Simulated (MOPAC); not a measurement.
# BH2Br (SMILES BBr) at PM6

What is the vertical ionisation energy of BH2Br at PM6? 

Program for the calculation: MOPAC 23.2.5.

1 further run of the same task is left out (set aside as unsound or not needed).

## (1) The structure to begin with

The species is BH2Br (4 atoms), meant as a singlet with charge 0. SMILES: `BBr`. Geometry: optimised at PM6.

Bond lengths: B1–Br2 1.917 Å, B1–H3 1.184 Å, B1–H4 1.184 Å. Angles: Br2–B1–H3 116.9°, Br2–B1–H4 116.9°, H3–B1–H4 126.2°.

## (2) Vibrational wavenumbers at PM6

Input file bbrh2.mop:

```
PM6 THERMO(298,398,100) FORCE THREADS=1 AUX(PRECISION=6)
job BBrH2

B     -0.168305 1     0.029230 1    -0.108724 1
Br     1.476789 1    -0.370101 1     0.790832 1
H     -1.115114 1    -0.614180 1     0.194448 1
H     -0.141688 1     0.895898 1    -0.915298 1
```

Launch:

```bash
mopac bbrh2.mop
```

bbrh2.out:

```text
MOPAC v23.2.5
PM6 CALCULATION RESULTS
[...]
           Empirical Formula: H2 B Br  =     4 atoms
      MOLECULAR POINT GROUP   :   C2v
[...]
 DIPOLE           X         Y         Z       TOTAL
 POINT-CHG.    -2.197    -0.000     0.000     2.197
 HYBRID         0.830     0.000    -0.000     0.830
 SUM           -1.367     0.000    -0.000     1.367
          GRADIENT NORM =   0.02886
[...]
          ZERO POINT ENERGY      13.102 KCAL/MOL
[...]
 FREQUENCY           649.63         B 1 -- Br2         +42.7% (121.4%)    100.0%
[...]
 FREQUENCY           754.70         B 1 -- H 3         +42.7% ( 91.6%)      8.1%
[...]
 FREQUENCY           920.67         B 1 -- H 3         +46.6% ( 61.7%)      0.0%
[...]
 FREQUENCY          1076.22         B 1 -- H 3         +47.3% ( 63.0%)      0.9%
[...]
 FREQUENCY          2820.94         B 1 -- H 4         +49.8% ( 70.6%)     95.5%
[...]
 FREQUENCY          2942.60         B 1 -- H 3         +49.2% ( 71.5%)     97.7%
[...]
   TEMP. (K)   PARTITION FUNCTION   H.O.F.    ENTHALPY  HEAT CAPACITY ENTROPY
                                   KCAL/MOL   CAL/MOLE    CAL/K/MOL  CAL/K/MOL
 298.00  VIB.     0.1092D+01                   190.6982     2.4286     0.8153
         ROT.     0.2624D+04                   888.2803     2.9808    18.6251
         INT.     0.2866D+04                  1078.9785     5.4094    19.4404
         TRA.     0.8633D+27                  1480.4672     4.9680    39.4908
         TOT.                        1.862    2559.4456    10.3774    58.9312
 298.00  VIB.     0.1092D+01                   190.6982     2.4286     0.8153
         ROT.     0.2624D+04                   888.2803     2.9808    18.6251
[...]
           FORCE CONSTANT IN CARTESIAN COORDINATES (Millidynes/A)
    ATOM   CHEMICAL       X               Y               Z
   NUMBER   SYMBOL  FORCE CONSTANT  FORCE CONSTANT  FORCE CONSTANT
      1       B        4.412819        7.412017        1.262531
      2      Br        2.777778        0.215818        0.060846
      3       H        1.337514        3.664416        0.193922
      4       H        1.337504        3.664426        0.193922
[...]
 * JOB ENDED NORMALLY *
[...]
```

Wall time 0.06 s (1 thread of Arm Neoverse N1, shared host).

## (3) The doublet cation: the energy at PM6

Input file run.mop:

```
PM6 UHF 1SCF DOUBLET DISP CHARGE=1 AUX(PRECISION=6) T=10M THREADS=1
PM6 energy

B     -0.168305 +1     0.029230 +1    -0.108724 +1
Br     1.476789 +1    -0.370101 +1     0.790832 +1
H     -1.115114 +1    -0.614180 +1     0.194448 +1
H     -0.141688 +1     0.895898 +1    -0.915298 +1
```

Launch:

```bash
mopac run.mop
```

run.out:

```text
MOPAC v23.2.5
PM6 CALCULATION RESULTS
[...]
           Empirical Formula: H2 B Br  =     4 atoms
      MOLECULAR POINT GROUP   :   C2v
[...]
     SCF FIELD WAS ACHIEVED
[...]
                              SUM =        234.31777 KCAL/MOL = FINAL HEAT OF FORMATION
          TOTAL ENERGY            =       -300.39331 EV
          ELECTRONIC ENERGY       =       -543.96396 EV
          CORE-CORE REPULSION     =        243.57066 EV
          COSMO AREA              =         83.06 SQUARE ANGSTROMS
          COSMO VOLUME            =         66.39 CUBIC ANGSTROMS
          IONIZATION POTENTIAL    =         17.603379 EV
          ALPHA SOMO LUMO (EV)    =        -17.603 -6.692
          BETA  SOMO LUMO (EV)    =        -17.988 -9.802
          NO. OF ALPHA ELECTRONS  =          6
          NO. OF BETA  ELECTRONS  =          5
          MOLECULAR WEIGHT        =         92.7298         POINT GROUP:  C2v
[...]
                             CARTESIAN COORDINATES
   1    B       -0.168305000     0.029230000    -0.108724000
   2   Br        1.476789000    -0.370101000     0.790832000
   3    H       -1.115114000    -0.614180000     0.194448000
   4    H       -0.141688000     0.895898000    -0.915298000
           Empirical Formula: H2 B Br  =     4 atoms
      MOLECULAR POINT GROUP   :   C2v
[...]
              NET ATOMIC CHARGES AND DIPOLE CONTRIBUTIONS
  ATOM NO.   TYPE          CHARGE      No. of ELECS.   s-Pop       p-Pop       d-Pop
    1          B           0.329000        2.6710     1.14693     1.52407
    2         Br           0.446890        6.5531     1.96632     4.58162     0.00517
    3          H           0.112095        0.8879     0.88790
    4          H           0.112014        0.8880     0.88799
 DIPOLE           X         Y         Z       TOTAL
 POINT-CHG.    -3.725     0.904    -2.037     4.341
 HYBRID         0.899    -0.218     0.492     1.048
 SUM           -2.826     0.686    -1.545     3.293
[...]
                    (S**2)  =    0.754905
[...]
 * JOB ENDED NORMALLY *
[...]
```

It took 0.04 s on 1 thread of Arm Neoverse N1, shared host.

## (4) Results

At PM6:

| quantity | value |
| --- | --- |
| run 2, PM6: heat of formation | 1.9 kcal/mol |
| run 2, PM6: lowest harmonic wavenumber | 650 cm⁻¹ |
| run 2, PM6: highest harmonic wavenumber | 2943 cm⁻¹ |
| run 2, PM6: zero-point energy | 54.8 kJ/mol |
| doublet cation: total energy | -11.03925 Eh |
| doublet cation: HOMO energy (over α and β) | -17.60 eV |
| doublet cation: LUMO energy (over α and β) | -9.80 eV |
| doublet cation: heat of formation | 234.3 kcal/mol |
| doublet cation: ⟨S²⟩ | 0.755 |
| vertical ionisation energy (to the doublet cation) | 10.080 eV |

In words: The vertical ionisation energy comes to 10.08 eV (232 kcal/mol). All 6 modes (run 2, PM6) are real, so the shape is a minimum at this level.
